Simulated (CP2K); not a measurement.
# MNDOD run of C2H4OSi (SMILES OC#C[SiH3])

Aim: the vertical ionisation energy of C2H4OSi at MNDOD, from 2 runs. 

The calculation is run with CP2K 2026.2.

1 further run of the same task is left out (set aside as unsound or not needed).

### 1 The system as given

The species is C2H4OSi (8 atoms), meant as a singlet with charge 0. SMILES: `OC#C[SiH3]`. The coordinates come from a PBE0-D4/def2-TZVP relaxation.

Bond lengths: O1–C2 1.296 Å, C2–C3 1.208 Å, C3–Si4 1.808 Å, O1–H5 0.965 Å, Si4–H6 1.485 Å, Si4–H7 1.485 Å, Si4–H8 1.485 Å. Angles: O1–C2–C3 176.6°, C2–C3–Si4 179.5°, C2–O1–H5 110.6°, C3–Si4–H6 110.5°, C3–Si4–H7 109.4°, C3–Si4–H8 110.4°, H6–Si4–H7 108.9°, H6–Si4–H8 108.8°, H7–Si4–H8 108.9°.

### 2 A single-point energy at MNDOD

File gas.inp:

```
&GLOBAL
   PROJECT gas
   RUN_TYPE ENERGY
   PRINT_LEVEL MEDIUM
&END GLOBAL

&FORCE_EVAL
   METHOD QS
   &DFT
      ! Quickstep
      &QS
         METHOD MNDOD
         EPS_DEFAULT 1.0E-10
         &SE
            &COULOMB
               CUTOFF [angstrom] 50
               RC_RANGE [angstrom] 0
            &END COULOMB
            &EXCHANGE
               CUTOFF [angstrom] 50
               RC_RANGE [angstrom] 0
            &END EXCHANGE
         &END SE
      &END QS
      ! no periodic images
      &POISSON
         PERIODIC NONE
         POISSON_SOLVER ANALYTIC
      &END POISSON
      &SCF
         SCF_GUESS ATOMIC
         EPS_SCF 1.0E-07
         MAX_SCF 80
         ADDED_MOS 4
         &DIAGONALIZATION
            ALGORITHM STANDARD
         &END DIAGONALIZATION
         &MIXING
            METHOD DIRECT_P_MIXING
            ALPHA 0.4
         &END MIXING
      &END SCF
      ! extra output
      &PRINT
         &MOMENTS
            PERIODIC F
            REFERENCE COM
            MAX_MOMENT 1
         &END MOMENTS
         &MO ON
            ENERGIES T
            OCCUPATION_NUMBERS T
            NDIGITS 6
            &EACH
               QS_SCF 0
            &END EACH
            ADD_LAST NUMERIC
         &END MO
         &HIRSHFELD OFF
         &END HIRSHFELD
      &END PRINT
   &END DFT
   &SUBSYS
      &CELL
         ABC 13.3 11.5 10.3
         PERIODIC NONE
      &END CELL
      &COORD
         O      2.579200     0.927900     0.488100
         C      1.380900     0.489600     0.263100
         C      0.263000     0.053700     0.119800
         Si    -1.409600    -0.594800    -0.108400
         H      2.920800     1.394400    -0.284700
         H     -2.349500     0.046300     0.846200
         H     -1.863400    -0.311200    -1.494000
         H     -1.429300    -2.063000     0.114200
      &END COORD
      &TOPOLOGY
         &CENTER_COORDINATES
         &END CENTER_COORDINATES
      &END TOPOLOGY
   &END SUBSYS
&END FORCE_EVAL
```

The run is started by

```console
$ OMP_NUM_THREADS=1 cp2k.psmp -i gas.inp > gas.out 2>&1
```

The log of the run:

```text
CP2K| version string:                                       CP2K version 2026.2
[...]
 GLOBAL| Method name                                                        CP2K
[...]
 GLOBAL| Run type                                                         ENERGY
[...]
                             - Atoms:                                          8
[...]
                             - Spherical basis functions:                     25
[...]
 Number of electrons:                                                         22
[...]
     1 P_Mix/Diag. 0.40E+00    0.0     0.90950584       -20.3101101221 -2.03E+01
[...]
    23 DIIS/Diag.  0.24E-07    0.0     0.00000004       -26.4353430030 -1.07E-14
  *** SCF run converged in    23 steps ***
  Core-core repulsion energy [eV]:                           1155.98018362405423
  Core Hamiltonian energy [eV]:                             -1124.01339850147428
  Two-electron integral energy [eV]:                        -1502.61810191336826
  Electronic energy [eV]:                                   -1875.32244945815842
  Total energy [eV]:                                         -719.34226583410418
  Atomic reference energy [eV]:                               719.44801545884093
  Heat of formation [kcal/mol]:                                 2.43864447265955
[...]
 SE_DIPOLE| Moment [Debye]         -1.62574849      -1.18655065       1.13839227
 SE_DIPOLE| Derivative [a.u.]       0.00000000       0.00000000       0.00000000
 ENERGY| Total FORCE_EVAL ( QS ) energy [hartree]            -26.435343002990503
[...]
```

Wall time 0.28 s (1 thread of Arm Neoverse V1, shared host).

### 3 The doublet cation at the same level

File calc.inp:

```
&FORCE_EVAL
   METHOD Quickstep
   &DFT
      CHARGE 1
      MULTIPLICITY 2
      SPIN_POLARIZED T
      &QS
         METHOD MNDOD
         EPS_DEFAULT 1.0E-10
         &SE
            &COULOMB
               CUTOFF [angstrom] 50
               RC_RANGE [angstrom] 0
            &END COULOMB
            &EXCHANGE
               CUTOFF [angstrom] 50
               RC_RANGE [angstrom] 0
            &END EXCHANGE
         &END SE
      &END QS
      &POISSON
         PERIODIC NONE
         POISSON_SOLVER ANALYTIC
      &END POISSON
      &SCF
         SCF_GUESS ATOMIC
         EPS_SCF 1.0E-07
         MAX_SCF 100
         ADDED_MOS 8
         &DIAGONALIZATION
            ALGORITHM STANDARD
         &END DIAGONALIZATION
         &MIXING
            METHOD DIRECT_P_MIXING
            ALPHA 0.4
         &END MIXING
      &END SCF
      &PRINT
         &MOMENTS
            PERIODIC F
            REFERENCE COM
            MAX_MOMENT 1
         &END MOMENTS
         &MO ON
            ENERGIES T
            OCCUPATION_NUMBERS T
            NDIGITS 6
            &EACH
               QS_SCF 0
            &END EACH
            ADD_LAST NUMERIC
         &END MO
         &HIRSHFELD OFF
         &END HIRSHFELD
      &END PRINT
   &END DFT
   &SUBSYS
      &CELL
         ABC [angstrom] 13.3 11.5 10.3
         PERIODIC NONE
      &END CELL
      &COORD
         O      2.579200     0.927900     0.488100
         C      1.380900     0.489600     0.263100
         C      0.263000     0.053700     0.119800
         Si    -1.409600    -0.594800    -0.108400
         H      2.920800     1.394400    -0.284700
         H     -2.349500     0.046300     0.846200
         H     -1.863400    -0.311200    -1.494000
         H     -1.429300    -2.063000     0.114200
      &END COORD
      &TOPOLOGY
         &CENTER_COORDINATES
         &END CENTER_COORDINATES
      &END TOPOLOGY
   &END SUBSYS
&END FORCE_EVAL

&GLOBAL
   PROJECT calc
   RUN_TYPE ENERGY
   PRINT_LEVEL MEDIUM
&END GLOBAL
```

The run is started by

```console
$ OMP_NUM_THREADS=1 cp2k.psmp -i calc.inp -o calc.out
```

The log of the run:

```text
CP2K| version string:                                       CP2K version 2026.2
[...]
 GLOBAL| Method name                                                        CP2K
[...]
 GLOBAL| Run type                                                         ENERGY
[...]
                             - Atoms:                                          8
[...]
                             - Spherical basis functions:                     25
[...]
 Number of electrons:                                                         11
[...]
     1 P_Mix/Diag. 0.40E+00    0.0     0.44933087       -20.0297157572 -2.00E+01
[...]
    31 DIIS/Diag.  0.11E-06    0.0     0.00000009       -26.0636671285 -3.52E-13
  *** SCF run converged in    31 steps ***
  Core-core repulsion energy [eV]:                           1155.98018362405423
  Core Hamiltonian energy [eV]:                             -1082.87211797563327
  Two-electron integral energy [eV]:                        -1564.67303318408676
  Electronic energy [eV]:                                   -1865.20863456767665
  Total energy [eV]:                                         -709.22845094362242
  Atomic reference energy [eV]:                               719.44801545884093
  Heat of formation [kcal/mol]:                               235.66877499636794
[...]
 SE_DIPOLE| Moment [Debye]         -4.47228071      -2.34755337       0.87007803
 SE_DIPOLE| Derivative [a.u.]       0.00000000       0.00000000       0.00000000
 ENERGY| Total FORCE_EVAL ( QS ) energy [hartree]            -26.063667128518393
[...]
```

Run time: 0.32 s. Hardware: 1 thread of Arm Neoverse V1, shared host.

### 4 Results

At MNDOD:

| quantity | value |
| --- | --- |
| singlet C2H4OSi: total energy | -26.43534 Eh |
| singlet C2H4OSi: dipole moment | 2.31 D |
| singlet C2H4OSi: HOMO energy | -10.53 eV |
| singlet C2H4OSi: LUMO energy | 0.80 eV |
| singlet C2H4OSi: HOMO–LUMO gap | 11.33 eV |
| singlet C2H4OSi: heat of formation | 2.4 kcal/mol |
| doublet cation: total energy | -26.06367 Eh |
| doublet cation: HOMO energy (highest over α and β) | -17.28 eV |
| doublet cation: LUMO energy (lowest over α and β) | -9.69 eV |
| doublet cation: heat of formation | 235.7 kcal/mol |
| vertical ionisation energy (to the doublet cation) | 10.114 eV |

Removing an electron at fixed nuclei costs 10.11 eV (233 kcal/mol).
